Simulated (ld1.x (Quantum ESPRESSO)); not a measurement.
# An RRKJ potential for antimony, from input to tests

Task: generate the file, and judge it by its errors in other configurations, its logarithmic derivatives, its ghosts and its cutoff.

Method: ld1.x (Quantum ESPRESSO) 7.5, PBEsol, scalar-relativistic.

### Step 1. Settings

The settings as typed:

| Item | Value |
| --- | --- |
| element | antimony (Sb, Z = 51) |
| type | norm-conserving RRKJ (Kleinman–Bylander form) |
| frozen core | [Kr] 4d10 |
| valence charge | 5 |
| reference configuration | 5s2 5p3 |
| partial waves | 5p (bound): rc 2.55 bohr; 5d channel at -0.15 Ry: rc 2.15 bohr; 5s (bound): rc 1.80 bohr |
| local potential | the s channel |
| core correction | Bessel-smoothed model core inside 1.00 bohr |

### Step 2. Generation

The input, Sb.in:

```
 &input
   title='Sb', zed=51., rel=1, dft='PBESOL', iswitch=3,
   config='[Kr] 4d10 5s2 5p3 5d-2',
   nld=3, rlderiv=2.75, eminld=-3.0, emaxld=5.0, deld=0.02
 /
 &inputp
   pseudotype=2, tm=.false., rho0=0.01, lloc=0,
   nlcc=.true., new_core_ps=.true., rcore=1.00,
   file_pseudopw='Sb.UPF', file_wfcaegen='ae.wfc', file_wfcncgen='nc.wfc', file_beta='beta', file_chi='chi'
 /
3
5P  2  1   3.00   0.00  2.55  2.55  0.0
5D  3  2  -2.00  -0.15  2.15  2.15  0.0
5S  1  0   2.00   0.00  1.80  1.80  0.0
 &test
   configts(1)='5s2 5p3'
 /
```

Started as:

```console
$ ld1.x < Sb.in > Sb.out
```

Output in Sb.out (without the banner and most projector matrices):

```text
     Program LD1 v.7.5
     --------------------------- All-electron run ----------------------------

     Sb
     scalar relativistic calculation

     atomic number is 51.00
     dft =PBESOL   lsd =0 sic =0 latt =0  beta=0.20 tr2=1.0E-14
     Exchange-correlation= PBESOL
                           (   1   4  10   8   0   0   0)
     mesh =1243 r(mesh) =  98.80758 a.u. xmin = -7.00 dx = 0.01250
     1 Ry =  13.60569312 eV, c = 137.03599908

     n l     nl                  e(Ry)          e(Ha)          e(eV)
     1 0     1S 1( 2.00)     -2226.2852     -1113.1426    -30290.1528
     2 0     2S 1( 2.00)      -338.7937      -169.3969     -4609.5235
     2 1     2P 1( 6.00)      -304.2004      -152.1002     -4138.8569
     3 0     3S 1( 2.00)       -66.4028       -33.2014      -903.4562
     3 1     3P 1( 6.00)       -55.1282       -27.5641      -750.0568
     4 0     4S 1( 2.00)       -10.9233        -5.4616      -148.6187
     4 1     4P 1( 6.00)        -7.4696        -3.7348      -101.6291
     3 2     3D 1(10.00)       -37.9122       -18.9561      -515.8217
     4 2     4D 1(10.00)        -2.4585        -1.2293       -33.4500
     5 0     5S 1( 2.00)        -0.9464        -0.4732       -12.8759
     5 1     5P 1( 3.00)        -0.3560        -0.1780        -4.8441

     final scf error:  4.5E-16 reached in  26 iterations

     Etot =  -12957.259597 Ry,   -6478.629799 Ha, -176292.497798 eV

     Ekin =   13551.099363 Ry,    6775.549682 Ha,  184372.099418 eV
     Encl =  -31344.154920 Ry,  -15672.077460 Ha, -426458.953045 eV
     Eh   =    5170.305457 Ry,    2585.152728 Ha,   70345.589396 eV
     Exc  =    -334.509497 Ry,    -167.254749 Ha,   -4551.233567 eV

     normalization and overlap integrals

     s(1S/1S) =  1.000000  <r> =   0.0284  <r2> =    0.0011  r(max) =   0.0184
     s(2S/2S) =  1.000000  <r> =   0.1227  <r2> =    0.0177  r(max) =   0.1034
     s(2P/2P) =  1.000000  <r> =   0.1071  <r2> =    0.0140  r(max) =   0.0826
     s(3S/3S) =  1.000000  <r> =   0.3308  <r2> =    0.1251  r(max) =   0.2991
     s(3P/3P) =  1.000000  <r> =   0.3289  <r2> =    0.1255  r(max) =   0.2918
     s(4S/4S) =  1.000000  <r> =   0.7908  <r2> =    0.7074  r(max) =   0.7266
     s(4P/4P) =  1.000000  <r> =   0.8525  <r2> =    0.8298  r(max) =   0.7639
     s(3D/3D) =  1.000000  <r> =   0.3055  <r2> =    0.1107  r(max) =   0.2449
     s(4D/4D) =  1.000000  <r> =   1.0310  <r2> =    1.2571  r(max) =   0.8442
     s(5S/5S) =  1.000000  <r> =   2.2237  <r2> =    5.6328  r(max) =   1.9025
     s(5P/5P) =  1.000000  <r> =   2.9067  <r2> =    9.8387  r(max) =   2.3530

     ------------------------ End of All-electron run ------------------------

     --------------------- Generating NC pseudopotential ---------------------

      Generating local pot.: lloc=0, matching radius rcloc =   1.8000

      Computing core charge for nlcc:

       r > 1.01 : true rho core
      Core charge pseudized with two Bessel functions
      Integrated core pseudo-charge :  24.83

      Wfc   5P  rcut= 2.568  Estimated cut-off energy=       26.52 Ry
      This function has    0 nodes for 0 < r <    2.568

      Wfc   5D  rcut= 2.156  Estimated cut-off energy=       47.05 Ry
      This function has    0 nodes for 0 < r <    2.156

     ------------------- End of pseudopotential generation -------------------

     [... the all-electron block is printed once more ...]


     Computing logarithmic derivative in   2.75094
     Computing logarithmic derivative in   2.75094
     Computing the partial wave expansion
       no projector for channel:   0
     R is outside the sphere for l=    1 j= 0.00
     R is outside the sphere for l=    2 j= 0.00

     ---------------------- Testing the pseudopotential ----------------------

     Sb
     scalar relativistic calculation

     atomic number is 51.00   valence charge is  5.00
     dft =PBESOL   lsd =0 sic =0 latt =0  beta=0.20 tr2=1.0E-14
     mesh =1243 r(mesh) =  98.80758 xmin = -7.00 dx = 0.01250

     n l     nl             e AE (Ry)        e PS (Ry)    De AE-PS (Ry)
     1 0     5S   1( 2.00)       -0.94636       -0.94637        0.00000
     2 1     5P   1( 3.00)       -0.35604       -0.35604        0.00000

     eps = 4.8E-16  iter = 11

     Etot =  -12957.259597 Ry,   -6478.629799 Ha, -176292.497798 eV
     Etotps =   -70.036138 Ry,     -35.018069 Ha,    -952.890199 eV

     Ekin =       3.279532 Ry,       1.639766 Ha,      44.620313 eV
     Encl =     -19.727985 Ry,      -9.863993 Ha,    -268.412916 eV
     Ehrt =       8.582620 Ry,       4.291310 Ha,     116.772490 eV
     Ecxc =     -62.406574 Ry,     -31.203287 Ha,    -849.084694 eV
     (Ecc =     -59.041138 Ry,     -29.520569 Ha,    -803.295603 eV)
     Epseu=       0.236269 Ry,       0.118135 Ha,       3.214609 eV

     ---------------------- End of pseudopotential test ----------------------
```

It took 1.4 s on 1 thread of Neoverse-V1, shared host. (Generation and the later configuration tests together.)

All-electron and pseudo partial waves u(r) = r·R(r), from the program's wave files:

```
r (bohr)    5p AE   5p PS    5s AE   5s PS
   0.128   0.0075  0.0007  -0.0512  0.0200
   0.255   0.1780  0.0035   0.2452  0.0416
   0.382   0.0018  0.0101  -0.0092  0.0672
   0.510  -0.2013  0.0232  -0.2963  0.0992
   0.638  -0.2852  0.0456  -0.3772  0.1401
   0.765  -0.2545  0.0789  -0.2803  0.1919
   0.893  -0.1533  0.1246  -0.0909  0.2577
   1.020  -0.0230  0.1812   0.1194  0.3364
   1.148   0.1123  0.2473   0.3146  0.4268
   1.275   0.2365  0.3182   0.4743  0.5208
   1.402   0.3439  0.3898   0.5955  0.6095
   1.530   0.4334  0.4581   0.6809  0.6834
   1.658   0.5046  0.5184   0.7344  0.7345
   1.785   0.5583  0.5673   0.7612  0.7612
   1.912   0.5973  0.6040   0.7674  0.7674
   2.040   0.6238  0.6286   0.7577  0.7577
   2.168   0.6393  0.6423   0.7360  0.7360
   2.295   0.6458  0.6471   0.7061  0.7061
   2.422   0.6447  0.6450   0.6703  0.6703
   2.550   0.6376  0.6376   0.6307  0.6307
   2.678   0.6257  0.6257   0.5892  0.5892
   2.805   0.6101  0.6101   0.5475  0.5475
   2.932   0.5916  0.5916   0.5061  0.5061
   3.060   0.5708  0.5708   0.4655  0.4655
   3.188   0.5484  0.5484   0.4265  0.4265
   3.315   0.5252  0.5252   0.3897  0.3897
```

### Step 3. Transferability test

The input, Sb.test.in:

```
 &input
   title='Sb', zed=51., rel=1, dft='PBESOL', iswitch=2,
   config='[Kr] 4d10 5s2 5p3 5d-2'
 /
 &test
   file_pseudo='Sb.UPF', nconf=8,
   configts(1)='5s2 5p3',
   configts(2)='5s2 5p2',
   configts(3)='5s2 5p1',
   configts(4)='5s2 5p0',
   configts(5)='5s1 5p3',
   configts(6)='5s2 5p3.3',
   configts(7)='5s0 5p5',
   configts(8)='5s1 5p0'
 /
```

Started as:

```console
$ ld1.x < Sb.test.in > Sb.test.out
```

Sb.test.out, the pseudopotential blocks:

```text
     ---------------------- Testing the pseudopotential ----------------------

     Sb
     scalar relativistic calculation

     atomic number is 51.00   valence charge is  5.00
     dft =PBESOL   lsd =0 sic =0 latt =0  beta=0.20 tr2=1.0E-14
     mesh =1243 r(mesh) =  98.80758 xmin = -7.00 dx = 0.01250

     n l     nl             e AE (Ry)        e PS (Ry)    De AE-PS (Ry)
     1 0     5S   1( 2.00)       -0.94636       -0.94637        0.00000
     2 1     5P   1( 3.00)       -0.35604       -0.35604        0.00000

     eps = 6.3E-15  iter = 18

     Etot =  -12957.259598 Ry,   -6478.629799 Ha, -176292.497799 eV
     Etotps =   -70.036138 Ry,     -35.018069 Ha,    -952.890195 eV

     Ekin =       3.279533 Ry,       1.639766 Ha,      44.620316 eV
     Encl =     -19.727985 Ry,      -9.863993 Ha,    -268.412915 eV
     Ehrt =       8.582620 Ry,       4.291310 Ha,     116.772490 eV
     Ecxc =     -62.406574 Ry,     -31.203287 Ha,    -849.084694 eV
     (Ecc =     -59.041138 Ry,     -29.520569 Ha,    -803.295603 eV)
     Epseu=       0.236269 Ry,       0.118135 Ha,       3.214609 eV

     ---------------------- End of pseudopotential test ----------------------

     ---------------------- Testing the pseudopotential ----------------------

     Sb
     [...]
     n l     nl             e AE (Ry)        e PS (Ry)    De AE-PS (Ry)
     1 0     5S   1( 2.00)       -1.52208       -1.52326        0.00119
     2 1     5P   1( 2.00)       -0.88420       -0.88484        0.00064

     eps = 6.7E-15  iter = 10

     Etot =  -12956.646314 Ry,   -6478.323157 Ha, -176284.153656 eV
     Etotps =   -69.422482 Ry,     -34.711241 Ha,    -944.540984 eV
     dEtot_ae =       0.613283 Ry
     dEtot_ps =       0.613656 Ry,   Delta E=      -0.000373 Ry

     [...]
     ---------------------- End of pseudopotential test ----------------------

     ---------------------- Testing the pseudopotential ----------------------

     Sb
     [...]
     n l     nl             e AE (Ry)        e PS (Ry)    De AE-PS (Ry)
     1 0     5S   1( 2.00)       -2.16863       -2.17346        0.00483
     2 1     5P   1( 1.00)       -1.47929       -1.48232        0.00303

     eps = 3.3E-15  iter =  7

     Etot =  -12955.469481 Ry,   -6477.734741 Ha, -176268.142026 eV
     Etotps =   -68.243734 Ry,     -34.121867 Ha,    -928.503299 eV
     dEtot_ae =       1.790116 Ry
     dEtot_ps =       1.792404 Ry,   Delta E=      -0.002288 Ry

     [...]
     ---------------------- End of pseudopotential test ----------------------

     ---------------------- Testing the pseudopotential ----------------------

     Sb
     [...]
     n l     nl             e AE (Ry)        e PS (Ry)    De AE-PS (Ry)
     1 0     5S   1( 2.00)       -2.86490       -2.87764        0.01274  !
     2 1     5P   1( 0.00)       -2.12153       -2.13041        0.00889  !

     eps = 5.6E-15  iter = 10

     Etot =  -12953.672829 Ry,   -6476.836415 Ha, -176243.697332 eV
     Etotps =   -66.441039 Ry,     -33.220520 Ha,    -903.976391 eV
     dEtot_ae =       3.586768 Ry
     dEtot_ps =       3.595098 Ry,   Delta E=      -0.008330 Ry

     [...]
     ---------------------- End of pseudopotential test ----------------------

     ---------------------- Testing the pseudopotential ----------------------

     Sb
     [...]
     n l     nl             e AE (Ry)        e PS (Ry)    De AE-PS (Ry)
     1 0     5S   1( 1.00)       -1.58275       -1.58798        0.00523  !
     2 1     5P   1( 3.00)       -0.93236       -0.93404        0.00168

     eps = 3.9E-15  iter =  9

     Etot =  -12956.002182 Ry,   -6478.001091 Ha, -176275.389786 eV
     Etotps =   -68.776276 Ry,     -34.388138 Ha,    -935.748909 eV
     dEtot_ae =       1.257416 Ry
     dEtot_ps =       1.259861 Ry,   Delta E=      -0.002446 Ry

     [...]
     ---------------------- End of pseudopotential test ----------------------

     ---------------------- Testing the pseudopotential ----------------------

     Sb
     [...]
     n l     nl             e AE (Ry)        e PS (Ry)    De AE-PS (Ry)
     1 0     5S   1( 2.00)       -0.79277       -0.79271       -0.00007
     2 1     5P   1( 3.30)       -0.21537       -0.21535       -0.00002

     eps = 2.0E-15  iter = 16

     Etot =  -12957.345042 Ry,   -6478.672521 Ha, -176293.660329 eV
     Etotps =   -70.121596 Ry,     -35.060798 Ha,    -954.052920 eV
     dEtot_ae =      -0.085444 Ry
     dEtot_ps =      -0.085459 Ry,   Delta E=       0.000014 Ry

     [...]
     ---------------------- End of pseudopotential test ----------------------

     ---------------------- Testing the pseudopotential ----------------------

     Sb
     [...]
     n l     nl             e AE (Ry)        e PS (Ry)    De AE-PS (Ry)
     1 0     5S   1( 0.00)       -1.05926       -1.06596        0.00670  !
     2 1     5P   1( 5.00)       -0.43801       -0.43897        0.00096

     eps = 7.1E-15  iter = 16

     Etot =  -12956.047337 Ry,   -6478.023669 Ha, -176276.004155 eV
     Etotps =   -68.818237 Ry,     -34.409119 Ha,    -936.319821 eV
     dEtot_ae =       1.212260 Ry
     dEtot_ps =       1.217900 Ry,   Delta E=      -0.005640 Ry

     [...]
     ---------------------- End of pseudopotential test ----------------------

     ---------------------- Testing the pseudopotential ----------------------

     Sb
     [...]
     n l     nl             e AE (Ry)        e PS (Ry)    De AE-PS (Ry)
     1 0     5S   1( 1.00)       -3.65792       -3.69316        0.03524  !
     2 1     5P   1( 0.00)       -2.85384       -2.87800        0.02416  !

     eps = 3.6E-15  iter =  4

     Etot =  -12950.414452 Ry,   -6475.207226 Ha, -176199.364848 eV
     Etotps =   -63.159008 Ry,     -31.579504 Ha,    -859.322079 eV
     dEtot_ae =       6.845146 Ry
     dEtot_ps =       6.877130 Ry,   Delta E=      -0.031984 Ry

     [...]
     ---------------------- End of pseudopotential test ----------------------
```

Excitation and ionisation energies from 5s2 5p3, with the error of the potential.

| valence configuration | charge | ΔE all-electron (eV) | error AE − PS (meV) |
| --- | --- | --- | --- |
| 5s2 5p2 | +1 | 8.344 | -5.1 |
| 5s2 5p1 | +2 | 24.356 | -31 |
| 5s2 5p0 | +3 | 48.800 | -113 |
| 5s1 5p3 | +1 | 17.108 | -33 |
| 5s2 5p3.3 | -0.3 | -1.163 | +0.2 |
| 5s0 5p5 | 0 | 16.494 | -77 |
| 5s1 5p0 | +4 | 93.133 | -435 |

### Step 4. Logarithmic derivatives

Taken from the files of the generation run. The phase is arctan(r·u′/u) with u = r·R, unwrapped, with energies in Ry. A pole is an energy at which the radial function vanishes at the test radius. The pseudo phase is shifted by a multiple of π to meet the all-electron one at the reference energy. Levels narrower than the energy grid can be missing from the poles. The last column is the largest difference on the grid between −1 and +1 Ry.

```tsv
channel	radius (bohr)	reference (Ry)	poles AE	poles PS	window around the reference with phases within 0.05 rad (Ry)	largest difference near zero (rad)
s	2.75	-0.95	-0.04	-0.05	below 2.0	0.007
p	2.75	-0.36	1.15	1.13	below 3.4	0.002
d	2.75	-0.15	-2.43, 3.25	2.65	-2.2 to 0.6	0.139
```

Phases (rad) along the scan:

```
E (Ry)    d AE    d PS    p AE    p PS
 -3.00   1.340  -1.775   1.324   1.324
 -2.52   0.979  -1.792   1.291   1.290
 -2.04  -1.785  -1.814   1.240   1.239
 -1.56  -1.831  -1.843   1.150   1.149
 -1.08  -1.879  -1.885   0.946   0.945
 -0.60  -1.949  -1.951   0.238   0.237
 -0.12  -2.073  -2.073  -0.990  -0.990
  0.36  -2.355  -2.369  -1.374  -1.375
  0.84  -3.156  -3.295  -1.516  -1.518
  1.32  -4.084  -4.220  -1.596  -1.599
  1.80  -4.428  -4.519  -1.656  -1.661
  2.28  -4.573  -4.649  -1.713  -1.722
  2.76  -4.655  -4.728  -1.780  -1.797
  3.24  -4.711  -4.790  -1.877  -1.916
  3.72  -4.757  -4.848  -2.062  -2.178
  4.20  -4.801  -4.916  -2.562  -3.012
  4.68  -4.849  -5.011  -3.675  -4.047
```

### Step 5. Plane-wave convergence, by spherical Bessel functions

This step uses the generator's waves and projectors in a separate script. Basis: spherical Bessel functions vanishing at 20 bohr, q² up to the cutoff; potential fixed at the reference.

All-electron valence levels (Ry): 5p -0.3560, 5s -0.9464. The lowest levels of each channel (Ry) by cutoff; the last column sums, over occupied levels, occupation times the distance from the level at 400 Ry. A positive value at high cutoff is not a bound level.

```
cutoff (Ry)     p #1      d #1     s #1    f #1  Σ f·Δε (mRy)
          8  -0.3273    0.0428  -0.9170  0.1100         145.1
         10  -0.3379    0.0415  -0.9325  0.1100          82.4
         15  -0.3538   -0.0075  -0.9365  0.1100          26.5
         18  -0.3555   -1.9519  -0.9383  0.1100          17.9
         25  -0.3560   -8.0172  -0.9434  0.1100           6.2
         30  -0.3560  -10.3994  -0.9455  0.1100           1.9
         35  -0.3560  -11.0290  -0.9459  0.1100           0.9
         40  -0.3560  -11.0729  -0.9459  0.1100           0.8
         45  -0.3560  -11.0806  -0.9460  0.1100           0.7
        400  -0.3560  -11.1257  -0.9464  0.1100           0.0
```

The sum stays within 10 mRy from 25 Ry and within 1 mRy from 35 Ry. The sum leaves out empty levels, which can need more. Ghost test: ghost state, bound below the all-electron valence or empty levels of the same l: d at -151.4 eV.

### Step 6. Outcome

| quantity | value |
| --- | --- |
| cutoffs for 10 and 1 mRy, occupied levels | 25 Ry and 35 Ry |
| bound ghosts | d at -151.37 eV |
| largest test error (AE − PS) | -435 meV, for 5s1 5p0 |
| largest phase difference near zero energy, channels read | 0.139 rad |

A bound ghost (d) makes it unfit for use: electrons can fall into a state that the atom doesn't have. The worst unpolarised test, 5s1 5p0, is off by 435 meV on 93.1 eV; by total energies transferability rates as poor. That test lies far up in energy; among those under 40 eV, nearer to bonding, the largest error is 77 meV. It counts as soft on the atom at that tolerance, with 25 Ry needed at the looser tolerance. The slowest occupied level is 5s: taken alone it needs 30 Ry to come within 1 mRy, against 18 Ry for 5p. Near zero energy the largest phase difference among the channels read is 0.14 rad, in the d channel.
